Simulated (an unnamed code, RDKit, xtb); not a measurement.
# Solving C2H6AlO, step by step, part 2 of 2

Given the formula C2H6AlO (odd number of electrons) and nothing else, which arrangement of the atoms is the most stable in the gas at 200 K, and what are its properties?

xtb, the unnamed code and PySCF; isolated molecules.

## (9) Energies at the top level

Each finalist gets a single point at CCSD(T)/def2-SVP + MP2/def2-TZVPP - MP2/def2-SVP.

c119b, CCSD(T)/def2-SVP:

Input file input.yaml:

```yaml
basis:
  gaussian: {orbitals: def2-SVP}
crystal:
  periodic: [false, false, false]
  atoms:
    - symbol: C
      position_ang: [1.106609, -1.407892, -1.547893]
    - symbol: C
      position_ang: [0.281735, -0.348841, -0.804588]
    - symbol: Al
      position_ang: [-1.462616, -0.927653, -0.001757]
    - symbol: O
      position_ang: [-2.312167, 0.337214, 0.816227]
    - symbol: H
      position_ang: [0.554283, -1.832230, -2.394873]
    - symbol: H
      position_ang: [2.039694, -0.987726, -1.946919]
    - symbol: H
      position_ang: [1.381740, -2.242551, -0.892033]
    - symbol: H
      position_ang: [0.033054, 0.492312, -1.468892]
    - symbol: H
      position_ang: [0.857074, 0.084011, 0.027455]
    - symbol: H
      position_ang: [-3.163396, 0.160373, 1.237051]
magnetization: {spin_polarized: true, initial_magnetization: 1}
correlation: {method: ccsd_t, frozen_orbitals: {C: 1, Al: 5, H: 0, O: 1}}
scf: {omitted_lower_state_checks: [cluster_reference]}
```

Command:

```console
$ dft run input.yaml --threads 1 --pin off --max-ram 2610MiB --events-out events.jsonl --progress --plain --runs-dir runs
```

Log (excerpt; [...] marks lines left out):

```text
Warning: RAYON_NUM_THREADS=1 ignored (pool sized by the plan → 1); use --threads N
Functional definition: HF
  name "HF"
[...]
893 factors; integrals over basis functions are off by at most 1.2e-3 eV
[...]
mean field -10771.28744223 eV, -395.8375124612 hartree, gradient 3.8e-6 eV, S^2 0.756993; 0 other end points of the search recorded, 0 dependent functions left out
8 core orbitals not correlated: weight in the atoms' cores, before any rotation towards them, 1.000 or more for the frozen orbitals, at most 0.000 for the correlated occupied ones
reference -10771.28744223 eV, -395.8375124612 hartree; 12, 11 occupied and 70, 71 virtual orbitals, 893 factors
second order -14.32115892 eV of doubles, -0.00000000 eV of singles
cycle   1  -14.94012410 eV  change   -6.2e-1 eV  update   9.1e-2
[...]
cycle  11  -15.41946977 eV  change   -1.8e-5 eV  update   1.3e-5
perturbative correction -0.40865388 eV, -0.0150177529 hartree
Total energy: -10787.11556588 eV, -396.4191852764 hartree
Checks for a lower state left out: cluster_reference
```

Wall time 25 s (1 thread of Arm Neoverse V1, shared host); peak memory 0.6 GiB.

## (10) c119b at MP2/def2-TZVPP

Input file input.yaml:

```yaml
crystal:
  periodic: [false, false, false]
  atoms:
    - {symbol: C, position_ang: [1.106609, -1.407892, -1.547893]}
    - {symbol: C, position_ang: [0.281735, -0.348841, -0.804588]}
    - {symbol: Al, position_ang: [-1.462616, -0.927653, -0.001757]}
    - {symbol: O, position_ang: [-2.312167, 0.337214, 0.816227]}
    - {symbol: H, position_ang: [0.554283, -1.832230, -2.394873]}
    - {symbol: H, position_ang: [2.039694, -0.987726, -1.946919]}
    - {symbol: H, position_ang: [1.381740, -2.242551, -0.892033]}
    - {symbol: H, position_ang: [0.033054, 0.492312, -1.468892]}
    - {symbol: H, position_ang: [0.857074, 0.084011, 0.027455]}
    - {symbol: H, position_ang: [-3.163396, 0.160373, 1.237051]}
basis:
  gaussian:
    orbitals: def2-TZVPP
magnetization:
  spin_polarized: true
  initial_magnetization: 1
correlation:
  method: mp2
  frozen_orbitals: {C: 1, Al: 5, H: 0, O: 1}
```

Command:

```console
$ dft run input.yaml --threads 1 --pin off --max-ram 2610MiB --events-out events.jsonl --progress --plain --runs-dir runs
```

Log:

```text
Warning: RAYON_NUM_THREADS=1 ignored (pool sized by the plan → 1); use --threads N
Functional definition: HF
  name "HF"
  exchange = exact_x
  correlation = 0
1290 factors; integrals over basis functions are off by at most 9.3e-4 eV
mean field evaluation 1: about -10772.9897 eV, gradient 3.5e1 eV
mean field evaluation 2: about -10772.9930 eV, gradient 3.5e1 eV
mean field evaluation 4: about -10778.4903 eV, gradient 3.5e0 eV
mean field evaluation 8: about -10778.6651 eV, gradient 2.8e-1 eV
mean field -10778.66811539 eV, -396.1087471968 hartree, gradient 9.7e-6 eV, S^2 0.757943; 0 other end points of the search recorded, 0 dependent functions left out
8 core orbitals not correlated: weight in the atoms' cores, before any rotation towards them, 1.000 or more for the frozen orbitals, at most 0.000 for the correlated occupied ones
reference -10778.66811539 eV, -396.1087471968 hartree; 12, 11 occupied and 199, 200 virtual orbitals, 1290 factors
second order -17.86859384 eV of doubles, -0.00000000 eV of singles
Total energy: -10796.53670923 eV, -396.7654059087 hartree
```

Wall time 9.6 s (1 thread of Arm Neoverse V1, shared host).

## (11) c119a at CCSD(T)/def2-SVP

Input file input.yaml:

```yaml
crystal:
  periodic: [false, false, false]
  atoms:
    - {symbol: C, position_ang: [-1.336055, -1.956664, -0.805483]}
    - {symbol: C, position_ang: [-1.773672, -0.484122, -0.712138]}
    - {symbol: Al, position_ang: [-0.930563, 0.519381, 0.806883]}
    - {symbol: O, position_ang: [0.664376, -0.008210, 1.218409]}
    - {symbol: H, position_ang: [-0.247250, -2.051429, -0.873789]}
    - {symbol: H, position_ang: [-1.656919, -2.531360, 0.071488]}
    - {symbol: H, position_ang: [-1.768921, -2.446124, -1.689132]}
    - {symbol: H, position_ang: [-2.865216, -0.398513, -0.640191]}
    - {symbol: H, position_ang: [-1.487443, 0.062754, -1.623792]}
    - {symbol: H, position_ang: [1.156265, 0.432294, 1.923405]}
basis:
  gaussian:
    orbitals: def2-SVP
total_charge: 0
magnetization:
  spin_polarized: true
  initial_magnetization: 1
correlation:
  method: ccsd_t
  frozen_orbitals: {C: 1, Al: 5, H: 0, O: 1}
scf:
  omitted_lower_state_checks: [cluster_reference]
```

Command:

```console
$ dft run input.yaml --threads 1 --pin off --max-ram 2610MiB --events-out events.jsonl --progress --plain --runs-dir runs
```

Log (excerpt; [...] marks lines left out):

```text
Warning: RAYON_NUM_THREADS=1 ignored (pool sized by the plan → 1); use --threads N
Functional definition: HF
  name "HF"
[...]
892 factors; integrals over basis functions are off by at most 1.6e-3 eV
[...]
mean field -10771.28108995 eV, -395.8372790192 hartree, gradient 3.4e-6 eV, S^2 0.756719; 0 other end points of the search recorded, 0 dependent functions left out
8 core orbitals not correlated: weight in the atoms' cores, before any rotation towards them, 1.000 or more for the frozen orbitals, at most 0.000 for the correlated occupied ones
reference -10771.28108995 eV, -395.8372790192 hartree; 12, 11 occupied and 70, 71 virtual orbitals, 892 factors
second order -14.32939541 eV of doubles, -0.00000000 eV of singles
cycle   1  -14.94367291 eV  change   -6.1e-1 eV  update   9.1e-2
[...]
cycle  11  -15.42364344 eV  change   -2.0e-5 eV  update   1.3e-5
perturbative correction -0.41017718 eV, -0.0150737332 hartree
Total energy: -10787.11491056 eV, -396.4191611942 hartree
Checks for a lower state left out: cluster_reference
```

Run time: 25 s. Hardware: 1 thread of Arm Neoverse V1, shared host; peak memory 0.6 GiB.

## (12) Putting it together

Energies in kcal/mol from c119a; G adds the thermal terms to the CCSD(T)/def2-SVP + MP2/def2-TZVPP - MP2/def2-SVP energy. The columns left of the relaxed level are at the tight-binding geometries.

```
label          SMILES     spin  GFN2-xTB  HF/STO-3G  r2SCAN-D4/def2-SVP  B3LYP/6-31G*  HF/def2-SVP  MP2/def2-SVP  CCSD(T)/def2-SVP + MP2/def2-TZVPP - MP2/def2-SVP    G  share at equilibrium     T1
c119a  C[CH2][Al][OH]  doublet       0.0        0.0                 0.0           0.0          0.0           0.0                                               0.0  0.0                59.9 %  0.015
c119b  C[CH2][Al][OH]  doublet      -0.8       -0.4                -0.3           0.0         -0.1           0.0                                               0.1  0.2                40.1 %  0.015
c147a   C[O][Al][CH3]  doublet       4.2       -5.5                 7.0           3.4          5.0           9.3                                              10.1  9.4               < 0.1 %  0.016
```

Lowest found: c119a, `C[CH2][Al][OH]`, a doublet of point group C1. Bond lengths: C1–C2 1.539 Å, C2–Al3 2.006 Å, Al3–O4 1.730 Å, C1–H5 1.095 Å, C1–H6 1.096 Å, C1–H7 1.099 Å, C2–H8 1.097 Å, C2–H9 1.101 Å, O4–H10 0.966 Å. Some angles: C1–C2–Al3 113.9°, C2–Al3–O4 114.5°, C1–C2–H8 111.2°, C1–C2–H9 110.6°, Al3–C2–H8 109.2°, Al3–C2–H9 105.6°, C2–C1–H5 111.7°, C2–C1–H6 111.7°, C2–C1–H7 111.3°, Al3–O4–H10 120.3°.

```xyz
10

C    -1.3361   -1.9567   -0.8055
C    -1.7737   -0.4841   -0.7121
Al   -0.9306    0.5194    0.8069
O     0.6644   -0.0082    1.2184
H    -0.2472   -2.0514   -0.8738
H    -1.6569   -2.5314    0.0715
H    -1.7689   -2.4461   -1.6891
H    -2.8652   -0.3985   -0.6402
H    -1.4874    0.0628   -1.6238
H     1.1563    0.4323    1.9234
```

## (13) Density, orbitals and dipole (PBE0/def2-TZVPD)

Edit input.yaml of step 11 so:

```diff
@@ -15,4 +15,3 @@
   gaussian:
-    orbitals: def2-SVP
-total_charge: 0
+    orbitals: def2-TZVPD
 magnetization:
@@ -20,6 +19,6 @@
   initial_magnetization: 1
-correlation:
-  method: ccsd_t
-  frozen_orbitals: {C: 1, Al: 5, H: 0, O: 1}
-scf:
-  omitted_lower_state_checks: [cluster_reference]
+hamiltonian:
+  xc: pbe0
+output:
+  forces: true
+  orbitals: {seedname: orbitals}
```

Command:

```console
$ dft run input.yaml --threads 1 --pin off --max-ram 2610MiB --events-out events.jsonl --progress --plain --runs-dir runs
```

Log (excerpt; [...] marks lines left out):

```text
Warning: RAYON_NUM_THREADS=1 ignored (pool sized by the plan → 1); use --threads N
Functional definition: PBE0
  name "PBE0"
[...]
1132 factors; their error is unknown
[...]
mean field -10810.29249846 eV, -397.2709218391 hartree, gradient 7.7e-5 eV, S^2 0.753201; 0 other end points of the search recorded, 0 dependent functions left out
[...]
reference -10810.29254658 eV, -397.2709236074 hartree; 20, 19 occupied and 191, 192 virtual orbitals, 1132 factors
Total energy: -10810.29254658 eV, -397.2709236074 hartree
Atom 0 at    -1.336055    -1.956664    -0.805483 Å, force    -0.063811     0.156518    -0.004642 eV/Å
Atom 1 at    -1.773672    -0.484122    -0.712138 Å, force     0.122739    -0.114178     0.119073 eV/Å
Atom 2 at    -0.930563     0.519381     0.806883 Å, force     0.241341    -0.293421    -0.159433 eV/Å
Atom 3 at     0.664376    -0.008210     1.218409 Å, force    -0.178111     0.369779     0.252447 eV/Å
Atom 4 at    -0.247250    -2.051429    -0.873789 Å, force    -0.105467     0.015546     0.016243 eV/Å
Atom 5 at    -1.656919    -2.531360     0.071488 Å, force     0.039991     0.068123    -0.091734 eV/Å
Atom 6 at    -1.768921    -2.446124    -1.689132 Å, force     0.053202     0.066810     0.108894 eV/Å
Atom 7 at    -2.865216    -0.398513    -0.640191 Å, force     0.100971     0.005136     0.000011 eV/Å
Atom 8 at    -1.487443     0.062754    -1.623792 Å, force    -0.024438    -0.041443     0.084941 eV/Å
Atom 9 at     1.156265     0.432294     1.923405 Å, force    -0.186416    -0.232871    -0.325801 eV/Å
Dipole moment:    -0.099820     0.129864     0.064814 e Å
```

It took 17 s on 1 thread of Arm Neoverse V1, shared host.

## (14) Frequencies after a tight-binding relaxation (GFN2-xTB)

Input file start.xyz:

```xyz
10
c119a
C     -1.336055    -1.956664    -0.805483
C     -1.773672    -0.484122    -0.712138
Al    -0.930563     0.519381     0.806883
O      0.664376    -0.008210     1.218409
H     -0.247250    -2.051429    -0.873789
H     -1.656919    -2.531360     0.071488
H     -1.768921    -2.446124    -1.689132
H     -2.865216    -0.398513    -0.640191
H     -1.487443     0.062754    -1.623792
H      1.156265     0.432294     1.923405
```

Command:

```console
$ xtb start.xyz --gfn 2 --ohess tight --uhf 1
```

Log (excerpt; [...] marks lines left out):

```text
* xtb version 6.7.1
[...]
          :  # basis functions                  28          :
[...]
          :  # electrons                        23          :
[...]
          :  Hamiltonian                  GFN2-xTB          :
[...]
          :  net charge                          0          :
          :  unpaired electrons                  1          :
[...]
   *** convergence criteria satisfied after 13 iterations ***
[...]
   *** GEOMETRY OPTIMIZATION CONVERGED AFTER 24 ITERATIONS ***
[...]
   *** convergence criteria satisfied after 3 iterations ***
[...]
         ::                     SUMMARY                     ::
         :::::::::::::::::::::::::::::::::::::::::::::::::::::
         :: total energy             -12.469553119605 Eh    ::
         :: gradient norm              0.000185683062 Eh/a0 ::
         :: HOMO-LUMO gap              2.940136215555 eV    ::
         ::.................................................::
         :: SCC energy               -12.606295034341 Eh    ::
         :: -> isotropic ES            0.036327075119 Eh    ::
         :: -> anisotropic ES          0.004382334964 Eh    ::
         :: -> anisotropic XC          0.001697143849 Eh    ::
         :: -> dispersion             -0.004360083253 Eh    ::
         :: repulsion energy           0.136741914736 Eh    ::
         :: add. restraining           0.000000000000 Eh    ::
         :: total charge              -0.000000000000 e     ::
         :::::::::::::::::::::::::::::::::::::::::::::::::::::
[...]
        12        1.0000           -0.2780310              -7.5656 (HOMO)
        13                         -0.1699832              -4.6255 (LUMO)
[...]
molecular dipole:
                 x           y           z       tot (Debye)
 q only:        0.086       0.163       0.250
   full:        0.171       0.052       0.085       0.504
molecular quadrupole (traceless):
[...]
          | TOTAL ENERGY              -12.469553119610 Eh   |
          | TOTAL ENTHALPY            -12.386657436476 Eh   |
          | TOTAL FREE ENERGY         -12.424756293950 Eh   |
          | GRADIENT NORM               0.000185726633 Eh/α |
[...]
```

## (15) The cation at the same geometry (PBE0/def2-TZVPD)

Edit input.yaml of step 13 so:

```diff
@@ -1 +1,3 @@
+basis:
+  gaussian: {orbitals: def2-TZVPD}
 crystal:
@@ -13,12 +15,3 @@
     - {symbol: H, position_ang: [1.156265, 0.432294, 1.923405]}
-basis:
-  gaussian:
-    orbitals: def2-TZVPD
-magnetization:
-  spin_polarized: true
-  initial_magnetization: 1
-hamiltonian:
-  xc: pbe0
-output:
-  forces: true
-  orbitals: {seedname: orbitals}
+total_charge: 1
+hamiltonian: {xc: pbe0}
```

Command:

```console
$ dft run input.yaml --threads 1 --pin off --max-ram 2610MiB --events-out events.jsonl --progress --plain --runs-dir runs
```

Log:

```text
Warning: RAYON_NUM_THREADS=1 ignored (pool sized by the plan → 1); use --threads N
Functional definition: PBE0
  name "PBE0"
  parameter a = 0.25
  parameter kappa = 0.804
  parameter beta = 0.06672455060314922
  exchange = (1 - a)*pbe_x(kappa = kappa, mu = beta*pi^2/3) + a*exact_x
  correlation = pbe_c(beta = beta)
1132 factors; their error is unknown
mean field evaluation 1: about -10776.9633 eV, gradient 1.1e2 eV
mean field evaluation 2: about -10656.9725 eV, gradient 2.2e2 eV
mean field evaluation 4: about -10801.2120 eV, gradient 2.8e1 eV
mean field evaluation 8: about -10802.9157 eV, gradient 1.7e-1 eV
mean field evaluation 16: about -10802.9166 eV, gradient 4.1e-4 eV
mean field -10802.91656071 eV, -396.9998611264 hartree, gradient 6.2e-5 eV, S^2 0.000000; 0 other end points of the search recorded, 0 dependent functions left out
reference -10802.91659625 eV, -396.9998624324 hartree; 19, 19 occupied and 192, 192 virtual orbitals, 1132 factors
Total energy: -10802.91659625 eV, -396.9998624324 hartree
```

Wall time 7.2 s (1 thread of Arm Neoverse V1, shared host).

Difference from the parent: 7.38 eV. Only this spin of the product was run; a higher spin can lie lower.

## (16) The anion at the same geometry (PBE0/def2-TZVPD)

Input file input.yaml:

```yaml
crystal:
  periodic: [false, false, false]
  atoms:
    - symbol: C
      position_ang: [-1.336055, -1.956664, -0.805483]
    - symbol: C
      position_ang: [-1.773672, -0.484122, -0.712138]
    - symbol: Al
      position_ang: [-0.930563, 0.519381, 0.806883]
    - symbol: O
      position_ang: [0.664376, -0.008210, 1.218409]
    - symbol: H
      position_ang: [-0.247250, -2.051429, -0.873789]
    - symbol: H
      position_ang: [-1.656919, -2.531360, 0.071488]
    - symbol: H
      position_ang: [-1.768921, -2.446124, -1.689132]
    - symbol: H
      position_ang: [-2.865216, -0.398513, -0.640191]
    - symbol: H
      position_ang: [-1.487443, 0.062754, -1.623792]
    - symbol: H
      position_ang: [1.156265, 0.432294, 1.923405]
basis:
  gaussian:
    orbitals: def2-TZVPD
total_charge: -1
magnetization:
  spin_polarized: false
hamiltonian:
  xc: pbe0
scf:
  lower_state_search: off
```

Command:

```console
$ dft run input.yaml --threads 1 --pin off --max-ram 2610MiB --events-out events.jsonl --progress --plain --runs-dir runs
```

Log (excerpt; [...] marks lines left out):

```text
Warning: RAYON_NUM_THREADS=1 ignored (pool sized by the plan → 1); use --threads N
Functional definition: PBE0
  name "PBE0"
[...]
1132 factors; their error is unknown
[...]
mean field -10811.00436942 eV, -397.2970826141 hartree, gradient 1.2e-6 eV, S^2 0.000000; 0 other end points of the search recorded, 0 dependent functions left out
reference -10811.00440901 eV, -397.2970840693 hartree; 20, 20 occupied and 191, 191 virtual orbitals, 1132 factors
Total energy: -10811.00440901 eV, -397.2970840693 hartree
Checks for a lower state left out: stability, starts, cluster_reference, orbital_swaps, neighbouring_geometries, increment
```

It took 4.8 s on 1 thread of Arm Neoverse V1, shared host.

Parent less the species with the added electron: 0.71 eV.

## (17) The quartet at the same geometry (PBE0/def2-TZVPD)

Input file input.yaml:

```yaml
crystal:
  periodic: [false, false, false]
  atoms:
    - {symbol: C, position_ang: [-1.336055, -1.956664, -0.805483]}
    - {symbol: C, position_ang: [-1.773672, -0.484122, -0.712138]}
    - {symbol: Al, position_ang: [-0.930563, 0.519381, 0.806883]}
    - {symbol: O, position_ang: [0.664376, -0.008210, 1.218409]}
    - {symbol: H, position_ang: [-0.247250, -2.051429, -0.873789]}
    - {symbol: H, position_ang: [-1.656919, -2.531360, 0.071488]}
    - {symbol: H, position_ang: [-1.768921, -2.446124, -1.689132]}
    - {symbol: H, position_ang: [-2.865216, -0.398513, -0.640191]}
    - {symbol: H, position_ang: [-1.487443, 0.062754, -1.623792]}
    - {symbol: H, position_ang: [1.156265, 0.432294, 1.923405]}
basis:
  gaussian:
    orbitals: def2-TZVPD
total_charge: 0
magnetization:
  spin_polarized: true
  initial_magnetization: 3
hamiltonian:
  xc: {name: PBE0}
```

Command:

```console
$ dft run input.yaml --threads 1 --pin off --max-ram 2610MiB --events-out events.jsonl --progress --plain --runs-dir runs
```

Log:

```text
Warning: RAYON_NUM_THREADS=1 ignored (pool sized by the plan → 1); use --threads N
Functional definition: PBE0
  name "PBE0"
  parameter a = 0.25
  parameter kappa = 0.804
  parameter beta = 0.06672455060314922
  exchange = (1 - a)*pbe_x(kappa = kappa, mu = beta*pi^2/3) + a*exact_x
  correlation = pbe_c(beta = beta)
1132 factors; their error is unknown
mean field evaluation 1: about -10793.6946 eV, gradient 5.2e1 eV
mean field evaluation 2: about -10755.7242 eV, gradient 1.0e2 eV
mean field evaluation 4: about -10804.9392 eV, gradient 4.9e0 eV
mean field evaluation 8: about -10805.1185 eV, gradient 1.4e-1 eV
mean field evaluation 16: about -10805.1212 eV, gradient 4.2e-3 eV
mean field -10805.12119538 eV, -397.0808799559 hartree, gradient 1.3e-5 eV, S^2 3.754676; 2 other end points of the search recorded, 0 dependent functions left out
reference -10805.12124793 eV, -397.0808818873 hartree; 21, 18 occupied and 190, 193 virtual orbitals, 1132 factors
Total energy: -10805.12124793 eV, -397.0808818873 hartree
```

It took 21 s on 1 thread of Arm Neoverse V1, shared host; peak memory 0.54 GiB.

It lies 5.17 eV above the doublet.

## (18) Summary of results

The summary covers parts 1 to 2.

| quantity | value |
| --- | --- |
| lowest structure found | C[CH2][Al][OH], doublet, C1 |
| next finalist | C[CH2][Al][OH], doublet, 0.2 kcal/mol higher in G |
| share at equilibrium, among the finalists | 59.9 % |
| funnel | 81 starts, 55 minima at GFN2-xTB, 14 screening runs, 6 relaxed, 3 ranked |
| harmonic wavenumbers, lowest and highest (B3LYP/6-31G*) | 30 and 3824 cm⁻¹ |
| rotational constants, same geometry | 0.3604, 0.1166, 0.09269 cm⁻¹ |
| dipole moment (PBE0/def2-TZVPD) | 0.85 D |
| HOMO energy (highest over α and β) (PBE0/def2-TZVPD) | -5.34 eV |
| LUMO energy (lowest over α and β) (PBE0/def2-TZVPD) | -2.14 eV |
| vertical ionisation energy (to the singlet cation) | 7.38 eV |
| vertical electron affinity | 0.71 eV |
| vertical quartet less doublet | +5.17 eV |

**Reading.** The search ends on `C[CH2][Al][OH]`. The next finalist is drawn with the same bonds. At 0.2 kcal/mol the two aren't resolved. r2SCAN-D4/def2-SVP, B3LYP/6-31G*, HF/def2-SVP and MP2/def2-SVP already put its bonding pattern lowest among the structures in one piece; GFN2-xTB favours the doublet CC[O][AlH] (c907a, not a finalist); HF/STO-3G favours the doublet C[CH][O][AlH2] (c043a, not a finalist). The search is not exhaustive (a finite list of starts, one conformer a finalist), so a lower isomer can't be ruled out. Patterns outside the rules of the enumeration were met only by chance.
